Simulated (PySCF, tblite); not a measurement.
# C₅H₇FGeSi: geometry, infrared bands and NMR shifts

Wanted: the infrared bands and NMR shifts of C₅H₇FGeSi (`FCC#C[SiH2]C#[C][GeH3]`), by calculation.

The runs use tblite 0.8.0 and PySCF 2.14.0, with density-fitted response routines of our own; the level of theory stands in each step. All values are computed, except where a source is named. Atoms are numbered from 0 throughout.

## 1. The starting structure

15 atoms, charge 0, multiplicity 1; geometry from: force field or distance geometry start.

Bonds of the start (Å): F0–C1 1.40, C1–C2 1.48, C2–C3 1.20, C3–Si4 1.83, Si4–C5 1.81, C5–C6 1.22, C6–Ge7 1.91, C1–H8 1.12, C1–H9 1.09, Si4–H10 1.48, Si4–H11 1.48, Ge7–H12 1.56, Ge7–H13 1.57, Ge7–H14 1.55.

## 2. Relaxing the molecule with GFN2-xTB

The job: settings as JSON, then the geometry in Å.

```
{"job": {"kind": "relax", "xc": "GFN2-xTB", "basis": "xTB"}, "charge": 0, "multiplicity": 1}
F     -4.560200    -0.415500     0.819700
C     -3.836200     0.202500    -0.201700
C     -2.509600    -0.431300    -0.322300
C     -1.440100    -0.953300    -0.456100
Si     0.178900    -1.791100    -0.629200
C      1.446500    -0.516400    -0.391200
C      2.313500     0.326400    -0.213600
Ge     3.688400     1.619500     0.085600
H     -3.749800     1.271500     0.127200
H     -4.359800     0.102800    -1.151900
H      0.324600    -2.397200    -1.976700
H      0.324800    -2.872300     0.369800
H      4.899900     0.984400     0.825500
H      4.208900     2.098800    -1.314500
H      3.065900     2.779200     0.902000
```

Command:

```
$ OMP_NUM_THREADS=1 python probes_run.py task.json out
```

The driver reads the jobs from task.json and runs them one after another.

What it wrote:

```text
step      E/eV     max force
  0    -612.27880    2.051
  1    -612.30868    3.607
  2    -612.40023    0.584
  3    -612.42355    0.497
  4    -612.43941    1.058
  5    -612.44722    0.858
  6    -612.45438    0.160
  7    -612.45637    0.094
  8    -612.45866    0.129
  9    -612.45964    0.090
 10    -612.46139    0.104
 11    -612.46257    0.109
 12    -612.46343    0.093
 13    -612.46386    0.053
 14    -612.46413    0.047
 15    -612.46430    0.039
 16    -612.46441    0.033
 17    -612.46450    0.026
 18    -612.46458    0.026
 19    -612.46467    0.031
 20    -612.46473    0.020
 21    -612.46475    0.017
 22    -612.46477    0.015
 23    -612.46479    0.013
 24    -612.46481    0.012
 25    -612.46482    0.010
```

Relaxation path:

```tsv
step	energy from step 0 (eV)	largest force (eV/Å)
0	0.0000	2.0510
1	-0.0299	3.6070
2	-0.1214	0.5842
3	-0.1447	0.4974
4	-0.1606	1.0575
5	-0.1684	0.8582
6	-0.1756	0.1597
7	-0.1776	0.0944
8	-0.1799	0.1293
9	-0.1808	0.0901
10	-0.1826	0.1041
11	-0.1838	0.1092
12	-0.1846	0.0933
13	-0.1851	0.0531
14	-0.1853	0.0469
15	-0.1855	0.0390
16	-0.1856	0.0331
17	-0.1857	0.0258
18	-0.1858	0.0263
19	-0.1859	0.0311
20	-0.1859	0.0195
21	-0.1859	0.0173
22	-0.1860	0.0153
23	-0.1860	0.0126
24	-0.1860	0.0121
25	-0.1860	0.0096
```

Distances of close pairs at the start and the end, largest changes first:

```tsv
bond	before (Å)	after (Å)	change (Å)
Ge7–H13	1.569	1.492	-0.077
Ge7–H12	1.555	1.492	-0.063
Ge7–H14	1.549	1.491	-0.058
Si4–C5	1.813	1.854	+0.040
C1–C2	1.475	1.450	-0.025
C1–H8	1.122	1.097	-0.024
C3–Si4	1.831	1.852	+0.021
C6–Ge7	1.911	1.892	-0.019
```

The final coordinates are the input of the step that follows.

## 3. Vibrational analysis with GFN2-xTB

The job: settings as JSON, then the geometry in Å.

```
{"job": {"kind": "ir", "xc": "GFN2-xTB", "basis": "xTB"}, "charge": 0, "multiplicity": 1}
F     -4.556928    -0.424875     0.791551
C     -3.816871     0.196884    -0.191495
C     -2.517365    -0.426903    -0.346708
C     -1.449035    -0.973073    -0.448452
Si     0.188992    -1.818055    -0.630846
C      1.487614    -0.519986    -0.376773
C      2.346997     0.316397    -0.205993
Ge     3.690461     1.619708     0.068286
H     -3.710589     1.247845     0.106008
H     -4.397128     0.121565    -1.120242
H      0.296227    -2.351640    -1.993853
H      0.313891    -2.847140     0.405782
H      4.824324     1.000530     0.814480
H      4.170473     2.114124    -1.255211
H      3.124520     2.752609     0.855900
```

What it wrote:

```text
mode    cm-1     km/mol
  1      -3.3      7.00
  2      15.8      0.01
  3      28.5      1.32
  4      99.9      2.98
  5     108.3      2.44
  6     119.3      1.97
  7     168.9      7.70
  8     228.0      4.99
  9     248.1      0.02
 10     278.3      7.24
 11     302.2      4.14
 12     355.9     11.04
 13     463.7     18.04
 14     486.2    108.68
 15     541.3    118.24
 16     541.3    128.64
 17     555.6     14.49
 18     606.5     17.64
 19     700.7    495.67
 20     756.9    636.43
 21     765.3    278.50
 22     815.4     34.94
 23     841.9    105.42
 24     842.7    110.58
 25     945.4      1.21
 26     987.7     71.30
 27    1088.3     69.35
 28    1187.4      4.27
 29    1295.3     25.82
 30    1405.4      1.67
 31    2012.7    186.22
 32    2086.1    412.15
 33    2089.5    411.97
 34    2220.8    400.94
 35    2227.2     20.16
 36    2240.9    239.72
 37    2324.2     84.54
 38    2906.9     19.50
 39    2917.9     23.38
```

Which atoms move in the most intense modes:

```tsv
cm⁻¹	km/mol	atoms
701	495.7	H10 40 %, H11 38 %, Si4 11 %
757	636.4	H10 25 %, H11 25 %, H12 13 %, H13 13 %
765	278.5	H10 22 %, H11 22 %, H14 12 %, H13 12 %
2013	186.2	H13 35 %, H12 34 %, H14 31 %
2086	412.1	H13 55 %, H12 41 %
2090	412.0	H14 67 %, H12 24 %
2221	400.9	H10 82 %, H11 13 %
2241	239.7	H11 82 %, H10 14 %
```

## 4. Shielding tensors: PBE0/pcSseg-1

Settings changed since step 3:

```diff
@@ -1,2 +1,2 @@
-{"job": {"kind": "ir", "xc": "GFN2-xTB", "basis": "xTB"}, "charge": 0, "multiplicity": 1}
+{"job": {"kind": "nmr", "xc": "PBE0", "basis": "pcSseg-1"}, "charge": 0, "multiplicity": 1}
 F     -4.556928    -0.424875     0.791551
```

Method: GIAO PBE0/pcSseg-1 NMR shielding, non-relativistic, gas phase.

What it wrote:

```text
coarse grid: 62336 points
cycle   1  E = -2659.8501961500  dE =  1.916e-01  |g| = 1.049e+00  |ddm| = 4.086e+00
cycle   2  E = -2659.7823280412  dE =  6.787e-02  |g| = 1.178e+00  |ddm| = 1.661e+00
cycle   3  E = -2659.9589642736  dE = -1.766e-01  |g| = 2.251e-01  |ddm| = 9.973e-01
cycle   4  E = -2659.9667676697  dE = -7.803e-03  |g| = 1.290e-01  |ddm| = 2.318e-01
cycle   5  E = -2659.9706222583  dE = -3.855e-03  |g| = 2.921e-02  |ddm| = 9.970e-02
cycle   6  E = -2659.9707772434  dE = -1.550e-04  |g| = 7.623e-03  |ddm| = 2.639e-02
cycle   7  E = -2659.9707867015  dE = -9.458e-06  |g| = 4.162e-03  |ddm| = 7.670e-03
cycle   8  E = -2659.9707908637  dE = -4.162e-06  |g| = 6.775e-04  |ddm| = 3.444e-03
final grid: 130216 points
cycle   9  E = -2659.9708233353  dE =  1.616e-07  |g| = 1.117e-03  |ddm| = 2.678e-03
cycle  10  E = -2659.9708224615  dE =  8.737e-07  |g| = 2.190e-03  |ddm| = 2.409e-03
cycle  11  E = -2659.9708236084  dE = -1.147e-06  |g| = 2.576e-04  |ddm| = 1.584e-03
cycle  12  E = -2659.9708236211  dE = -1.269e-08  |g| = 2.705e-05  |ddm| = 2.089e-04
cycle  13  E = -2659.9708236212  dE = -1.346e-10  |g| = 4.644e-06  |ddm| = 2.540e-05
converged SCF energy = -2659.9708236212

GIAO shielding tensors (ppm)
atom      isotropic    diamagn.    paramagn.     s11        s22        s33       span
  0 F      420.174     466.545     -46.370    380.589    412.933    467.001     86.412
  1 C      113.022     241.637    -128.615     84.313     88.254    166.500     82.187
  2 C       77.097     273.683    -196.586    -21.885    -19.343    272.519    294.404
  3 C       93.446     258.455    -165.010     13.529     24.905    241.903    228.374
  4 Si     443.200     882.866    -439.666    440.506    441.303    447.791      7.285
  5 C       72.963     263.536    -190.573    -27.305    -22.482    268.678    295.983
  6 C       73.465     275.461    -201.996    -23.444    -20.719    264.558    288.002
  7 Ge    1616.858    2754.450   -1137.592   1588.109   1589.393   1673.072     84.964
  8 H       26.324      29.574      -3.250     21.789     27.116     30.066      8.276
  9 H       26.347      24.997       1.350     21.755     27.005     30.282      8.527
 10 H       26.944      28.470      -1.526     23.315     25.627     31.888      8.573
 11 H       26.903      28.867      -1.963     23.420     25.587     31.703      8.283
 12 H       27.780      27.474       0.306     20.861     22.953     39.526     18.665
 13 H       27.786      27.825      -0.039     20.870     23.006     39.482     18.612
 14 H       27.762      28.964      -1.203     20.785     23.183     39.317     18.532
```

Run time: 81 s. Hardware: 1 thread of Arm Neoverse N1, shared host; peak memory 0.91 GiB.

The references, computed at this level on geometries of the same kind, shield at (ppm): 1H TMS 31.72, 13C TMS 186.9, 29Si TMS 349.2, 19F CFCl3 170.9, 73Ge GeMe4 1331. Their shielding less the atom's gives the shift. The references are single molecules in the gas phase, so shifts against H2O, NH3, PH3, H3PO4 or CFCl3 are not on the usual liquid scales and can be off by tens of ppm. Atoms listed in one row are averaged.

```tsv
atoms	environment	σ (ppm)	δ (ppm)
C5	alkyne carbon	73.0	114.0
C6	alkyne carbon	73.5	113.5
C2	alkyne carbon	77.1	109.8
C3	alkyne carbon	93.4	93.5
C1	propargylic sp3 CH2 bonded to F	113.0	73.9
H8, H9	hydrogen on a propargylic sp3 CH2 bonded to F	26.34	5.38
H10, H11	hydrogen on a silicon bonded to 2 C	26.92	4.79
H12, H13, H14	hydrogen on a germanium bonded to C	27.78	3.94
F0	fluorine on an sp3 carbon	420.2	-249.2
Si4	silicon bonded to 2 C, 2 H	443.2	-94.0
Ge7	germanium bonded to C, 3 H	1617	-286
```

Charges from the same density, by scheme (e):

```tsv
atoms	Mulliken	IAO	Hirshfeld	ESP fit
F0	-0.33	-0.32	-0.12	-0.21
C1	0.24	0.03	0.04	0.07
C2	-0.08	-0.02	-0.03	0.05
C3	-0.39	-0.33	-0.15	-0.34
Si4	0.71	0.81	0.38	0.57
C5	-0.41	-0.32	-0.15	-0.26
C6	-0.23	-0.27	-0.14	-0.14
Ge7	0.37	0.53	0.34	0.33
```

Mayer bond orders: F0–C1 0.91, C1–C2 1.12, C2–C3 2.50, C3–Si4 0.98, Si4–C5 0.94, C5–C6 2.68, C6–Ge7 0.80.

The fields below are evaluated on a grid from the run's orbitals.

Frontier orbitals at PBE0/pcSseg-1, with the share of their density that lies nearest to each atom:

```tsv
orbital	energy (eV)	lies on
HOMO	-8.04	C2, C3 about 25 % each; C5, C6 about 17 % each
LUMO	-0.73	4 C atoms about 15 % each; Si4 9 %; H11 8 %
```

ELF in a plane through or near 8 of the atoms.

Ten even steps from '0' (0.00) to '9' (1.00):
```
0000000000000000000000000000
0000000000000000000000000000
0000000000000000000000000000
0000001210000000000000000000
0000018982000000002982000000
0000039994000000008997000000
0000026871000000004995000000
0000123321111001221734100000
0001315626543003566864100000
0003642285675105883763000000
0003653485676417264530000000
0001220267766839328620000000
0000000147749327876520000000
0000000024567361644200000000
0000000001111101100000000000
0000000000001343000000000000
0000000000000110000000000000
0000000000000000000000000000
0000000000000000000000000000
0000000000000000000000000000
```
The map spans 15.1 Å across and 10.6 Å up, centred on the molecule. Atoms in the plane (x, y in Å): C1 (3.7, 1.0), C2 (2.6, 0.1), C3 (1.6, -0.7), Si4 (0.2, -1.9), C5 (-1.3, -0.8), C6 (-2.4, -0.2), Ge7 (-4.0, 0.8), H8 (3.4, 2.0).

log10 of the density (e/Å³) in the same plane.

Ten even steps from ' ' (-4.0) to '@' (2.0):
```
                                                        
                                                        
          ........                                      
        ..::::::::..                ........            
      ..::--====--::..            ..::------::          
    ..::--==++++++--::..        ..::==++++==--..        
    ..::--++++**++==--::..    ..::--==****++==--..      
  ..::--==++####++====----::::----==++**##**++==::      
  ..::--==**@@@@**++++==------====++****@@**++==--..    
  ..::==++**####********++====++****%%##****++==::      
  ..::--==++++++**%%####**++++**######**++==--::..      
    ..::----====++**##@@##**++**%%##**++==--::..        
    ..::::::----==++********##******++==--::..          
        ....::::--==++++++##@@**++++==--::..            
              ..::----==++++**++==----::..              
                ....::--==++++==----....                
                    ..::----==--::::..                  
                      ..::::::::::..                    
                        ........                        
                                                        
```
The map spans 15.1 Å across and 10.6 Å up, centred on the molecule. Atoms in the plane (x, y in Å): C1 (3.7, 1.0), C2 (2.6, 0.1), C3 (1.6, -0.7), Si4 (0.2, -1.9), C5 (-1.3, -0.8), C6 (-2.4, -0.2), Ge7 (-4.0, 0.8), H8 (3.4, 2.0).

On the surface of density 0.002 e/bohr³ the electrostatic potential runs from -1.01 V near F0 to 1.28 V near H14.

## 5. Summary of results

| quantity | value |
| --- | --- |
| strongest single infrared mode (GFN2-xTB) | 757 cm⁻¹, 636 km/mol |
| zero-point energy (GFN2-xTB) | 54.0 kcal/mol |
| 13C shifts against TMS (PBE0/pcSseg-1) | 114.0, 113.5, 109.8, 93.5, 73.9 ppm |
| 1H shifts against TMS (PBE0/pcSseg-1, means over atoms taken as alike) | 5.38, 4.79, 3.94 ppm |
| 19F shifts against CFCl3 (PBE0/pcSseg-1) | -249.2 ppm |
| 29Si shifts against TMS (PBE0/pcSseg-1) | -94.0 ppm |
| 73Ge shifts against GeMe4 (PBE0/pcSseg-1) | -286 ppm |
| surface potential, least and greatest | -1.01 V and 1.28 V |

**Reading.** Over 25 steps the energy fell by 0.186 eV; of the close pairs, Ge7–H13 changed most, 1.569 to 1.492 Å. The lowest mode is slightly imaginary (3i cm⁻¹), a soft motion within the noise of the Hessian, so the minimum is not strictly shown. The strongest single mode, at 757 cm⁻¹, is carried by H10, H11, H12, H13. Unscaled tight-binding wavenumbers are off by several per cent, some by more. Its intensities can rank the bands wrongly. H8, H9 (mean) (hydrogen on a propargylic sp3 CH2 bonded to F) lies farthest downfield among hydrogen, at 5.38 ppm; its carbon carries F, which withdraws density. At PBE0/pcSseg-1, counted by nearest atom on the grid, the HOMO lies on C2, C3 about 25 % each; C5, C6 about 17 % each, the LUMO on 4 C atoms about 15 % each; Si4 9 %. Spin-orbit coupling is left out, which matters for shieldings and couplings at and beside the heavy atoms.
